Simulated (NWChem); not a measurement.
System: sulfolane (C4H8O2S); SMILES O=S1(=O)CCCC1

```xyz
15

O      1.1809     0.4924     1.5188
S      0.0000     0.0000     0.7903
O     -1.1809    -0.4924     1.5188
C     -0.5280     1.2559    -0.4507
C      0.0496     0.7709    -1.7848
C     -0.0496    -0.7709    -1.7848
C      0.5280    -1.2559    -0.4507
H     -1.6212     1.2542    -0.4450
H     -0.1542     2.2253    -0.1154
H     -0.4899     1.2106    -2.6295
H      1.0997     1.0750    -1.8694
H      0.4899    -1.2106    -2.6295
H     -1.0997    -1.0750    -1.8694
H      0.1542    -2.2253    -0.1154
H      1.6212    -1.2542    -0.4450
```
Atoms are numbered in this order, from 1.

Results from NWChem. Pople sets run with spherical d functions. All runs use the structure optimised with B3LYP/6-31G* (spherical d). Total energies compare along this basis series because the functional is fixed.

```
level            basis functions  energy (Ha)  highest occupied level (eV)  orbital gap (eV)  dipole (D)
---------------  ---------------  -----------  ---------------------------  ----------------  ----------
PBE0/STO-3G                   47    -696.7805                        -3.03              8.35        3.37
PBE0/3-21G                    83    -701.5456                        -7.44              9.36        5.59
PBE0/6-31G*                  118    -705.3232                            ?                 ?           ?
PBE0/6-31+G*                 146    -705.3362                        -8.08              8.04        5.62
PBE0/6-311G**                182    -705.4304                        -8.03              8.76        5.67
PBE0/6-311++G**              218    -705.4377                        -8.11              7.76        5.67
```

**Question.** Complete the blanks.

**Answer.** 
- PBE0/6-31G*, highest occupied level (eV): -7.81
- PBE0/6-31G*, orbital gap (eV): 9.46
- PBE0/6-31G*, dipole (D): 5.30
